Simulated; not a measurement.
# CsO2: properties of a relaxed candidate, part 3 of 3

Aim: for this structure of CsO2, compute bands, density of states and charges, tighten the relaxation and compute its phonons.

DFT PBE, scalar-relativistic, plane waves, PAW. Earlier steps stand in the parts before.

## Step 5: A look at that input

The run converged and reported no error, with warnings (stability check not made). That alone doesn't make the input a sound one.

In the input, kpoints.mp_grid.grid is [1, 1, 1]. The zone is sampled at a single point, which suits only large cells or molecules.

To undo it: set kpoints.mp_grid.grid to [14, 14, 14].

| run | ending | energy change | pressure (GPa) | gap (eV) | abs. moment (μB) | force (eV/Å) | cycles | time |
| --- | --- | --- | --- | --- | --- | --- | --- | --- |
| step 3 | converged | 0 | 0.0 | 0.00 | 1.04 | 0.00 | - | 8.5 min |
| altered | converged | +238.7 meV/atom | 3.8 | 0.00 | 1.02 | 0.07 | 10 | 2.3 s |

Changing the k-point mesh moves the energy by +238.7 meV/atom, and the pressure goes from 0.0 to 3.8 GPa and the largest force goes from 0.00 to 0.07 eV/Å. The energy is not variational in the mesh, so the sign tells nothing.

## Step 6: Zone-centre modes

File input.yaml:

```yaml
crystal:
  lattice:
    - [-2.2331776301, 2.2331776301, 3.7041537595]
    - [2.2331776301, -2.2331776301, 3.7041537595]
    - [2.2331776301, 2.2331776301, -3.7041537595]
  atoms:
    - { symbol: Cs, position: [0.0, 0.0, 0.0] }
    - { symbol: O, position: [0.5905789067, 0.5905789067, 0.0], spin: 0.34 }
    - { symbol: O, position: [0.4094210933, 0.4094210933, 0.0], spin: 0.34 }
basis:
  ecutwfc: 420
kpoints:
  mp_grid: { grid: [14, 14, 14] }
hamiltonian:
  xc: pbe
scf:
  occupations: { method: gaussian, width: 0.2 }
output:
  eigenvalues: true
  populations: true
magnetization:
  spin_polarized: true
phonons:
  method: dfpt
  eigenvectors: true
```

Launch:

```console
dft run input.yaml --threads 1 --pin off --max-ram 2560MiB --backend cpu --events-out ev --progress --plain --runs-dir out
```

Output:

```text
Warning: RAYON_NUM_THREADS=1 ignored (pool sized by the plan → 1); use --threads N
zone centre: on kpoints.mp_grid the ground state, and the responses unless they are solved on pairs of k-points, stand on 428 of the mesh's 2744 k-points, reduced under 4 symmetry operations, with k and −k counted as one. Each operation leaves every solved displacement unchanged or reverses it
Engine: dft, x86_64-unknown-linux-gnu
Pseudopotentials: kind: paw
Pseudopotential: Cs, paw, valence charge 9, recommended cutoff 420 eV (normal), Cs.paw
Pseudopotential: O, paw, valence charge 6, recommended cutoff 420 eV (normal), O.paw
Functional definition: PBE
  parameter kappa = 0.804
  parameter beta = 0.06672455060314922
  exchange = pbe_x(kappa = kappa, mu = beta*pi^2/3)
  correlation = pbe_c(beta = beta)
Crystal: 3 atoms, lattice volume = 73.892 Å³
Basis set: ecut = 420 eV, 1437 PW (Γ), exchange–correlation on 72×72×72 points (8 copies of the dense FFT grid, shifted against one another)
Bands: 15, of which v1, the nominal top of the filled ones, is band 11 counted from 1 (10 counted from 0)
Symmetry: 16 space group operations
Space group: I4/mmm (ITA 139), of the structure as read, at distance tolerance 4.2e-5 Å
Magnetic group: BNS 139.531 (UNI 1191), of the structure as read, at distance tolerance 4.2e-5 Å
k-points: 244 of 2744
Non-local potential: Cs, projectors of the file, l = 0: 3, l = 1: 2, l = 2: 2, l = 3: 2
Non-local potential: O, projectors of the file, l = 0: 2, l = 1: 2, l = 2: 1
PAW form: soft (Blöchl's): semilocal exchange-correlation on the pseudo side does not see the compensation charge
PAW one-centre angular grid: Cs, 194 points (default); XC on 64 Gauss nodes
PAW one-centre angular grid: O, 110 points (default); XC on 64 Gauss nodes
Initial density: superposition of atomic densities (chi_scale 0.1, normalization cell, long waves kept (reshape's long-wave potential 0.00 eV rms))
Starting moments: Σ|m| = 0.68 μB on 2 of 3 sites
Initial wavefunctions: pseudopotential atomic-orbital guess
Functional: x = pbe(κ = 0.804, μ = 0.2195149727645171), c = pbe(β = 0.06672455060314922)
SCF 1 converged in 12 iterations: F = -6803.338266 eV  dr2 = 1.68e-9
a single point of the input's cell can leave the moments in the input for a lower state (scf.lower_state_search): this run first made a single point of its cell. This run's own SCFs start from the density of the state that the single point found, with the moments in the input. The single point stayed on the moments in the input.
k-points: 428 of 2744 (irreducible under 4 space group operations, time reversal used)
Initial density: read from a saved state, or passed on in memory by an earlier SCF of this step, an earlier step, the calling program or the single point that the run made first
Stability of the state it starts from, as read at its close in the collinear treatment: not read negative (Ritz values of 1 − χ₀K, real part plus size of imaginary part, from 0.83 to 1.0, by its mixing steps under the symmetry group of the SCF that read it); its run was given moments
Starting moments: Σ|m| = 0.68 μB on 2 of 3 sites; this step starts from the density that it was given
iter 1 solved again at ethr=3.09e-7 eV; its pass at ethr=3.10e-3 eV (dr2=6.49e-5 eV) is discarded
SCF iter   1: F=—  HF=-6803.338266 eV  |F-HF|=—  |Δ(HF+E_count)|=         —  Δρ=6.13e-7 (↑6.13e-7 ↓5.87e-7)  dr2=1.50e-9  dr2_m=2.96e-11  M=1.000 μB ∫|m|=1.036 μB  β_m=0.30  ethr=3.09e-7  ⟨swp⟩=3.1  Hψ=110250  notcnv=0
eigensolver tolerance schedule: the retry pair's looser diagonalisation over-reported the residual by 43370.60 of it (diagonalisation noise at an unbounded share of the residual, at the tolerance the schedule requests for it); recorded, not acted on — ethr = c·dr2/N_el stays at c = 1.0e-1
preconditioner: auto → Kerker (q_TF=auto, 2.212 Å⁻¹)  [metal: Δε(μ)=0.005 eV  Ē_g=11.724 eV  σ=0.200 eV  W_gap=0.01  n_scr=14 (ndim 8)  ℏωp=17.8 eV  f_vac=0.105  D(μ)=3.44/eV (n_scr^D=26)]
spin=Collinear: Kerker preconditioning applied to the charge; magnetization (m = ρ↑ − ρ↓) channel mixes plain (no charge-response kernel on spin).
SCF iter   2: F=—  HF=-6803.338266 eV  |F-HF|=—  |Δ(HF+E_count)|=   3.31e-7  Δρ=5.22e-7 (↑4.90e-7 ↓5.22e-7)  dr2=1.20e-9  dr2_m=1.77e-11  M=1.000 μB ∫|m|=1.036 μB  β_m=0.65  ethr=7.12e-12  ⟨swp⟩=2.9  Hψ=26195  notcnv=0
SCF iter   3: F=—  HF=-6803.338266 eV  |F-HF|=—  |Δ(HF+E_count)|=  9.95e-10  Δρ=3.54e-7 (↑3.54e-7 ↓2.77e-7)  dr2=4.04e-10  dr2_m=3.34e-12  M=1.000 μB ∫|m|=1.036 μB  β_m=0.75  ethr=5.70e-12  ⟨swp⟩=2.4  Hψ=20165  notcnv=0
SCF iter   4: F=—  HF=-6803.338266 eV  |F-HF|=—  |Δ(HF+E_count)|=  3.84e-10  Δρ=2.82e-7 (↑2.17e-7 ↓2.82e-7)  dr2=1.76e-10  dr2_m=3.40e-12  M=1.000 μB ∫|m|=1.036 μB  β_m=0.87  ethr=1.92e-12  ⟨swp⟩=2.1  Hψ=19801  notcnv=0
SCF iter   5: F=—  HF=-6803.338266 eV  |F-HF|=—  |Δ(HF+E_count)|=  1.64e-11  Δρ=1.52e-7 (↑1.12e-7 ↓1.52e-7)  dr2=5.42e-11  dr2_m=1.06e-12  M=1.000 μB ∫|m|=1.036 μB  β_m=0.94  ethr=1.00e-12  ⟨swp⟩=1.0  Hψ=12948  notcnv=0
SCF iter   6: F=-6803.338266 eV  HF=-6803.338266 eV  |F-HF|=5.46e-12  |Δ(HF+E_count)|=  9.09e-12  Δρ=5.21e-8 (↑4.05e-8 ↓5.21e-8)  dr2=7.13e-12  dr2_m=1.86e-13  M=1.000 μB ∫|m|=1.036 μB  ethr=1.00e-12  ⟨swp⟩=4.0  Hψ=54339  notcnv=0
SCF 2 converged in 6 iterations: F = -6803.338266 eV  dr2 = 7.13e-12
DFPT response loops at Γ: preconditioner auto → Kerker (q_TF=auto, 2.212 Å⁻¹) (partly filled bands, converged f_vac=0.105); β = 1.00, the filter's whole step (`scf.mixing.beta` (0.30) is not read by the response loops under this deck's `scf.mixing.preconditioner`; to damp them name `kerker` or `kerker_dos`, under which they read `scf.mixing.beta`, and type it under 1.00, their step now; both keys bind the ground state too); Broyden in place of MSR1
the response loops of the zone centre start from zero, take more passes and end by a threshold: the memory limit or budget leaves too little room for the subspace of the ground state's own states beside the solves, or none could be made (phonons.method)
```

It took 17 min on 1 thread of Intel Xeon at 2.50GHz (Skylake/Cascade Lake), shared host.

Time ran out before the run ended; nothing from it is used below.

## Step 7: What came out

The summary covers parts 1 to 3.

```
                 quantity                 value
                      gap          none (metal)
states at the Fermi level  3.96 per eV per cell
            Bader charges   Cs +0.87, O -0.44 e
```

In words: Bands cross the Fermi level: a metal at this level of theory. Of the projected weight within 0.25 eV of the Fermi level, the largest part is O 2p (99 %). Bader charges go up to 0.9 e. Other magnetic orders were not searched.
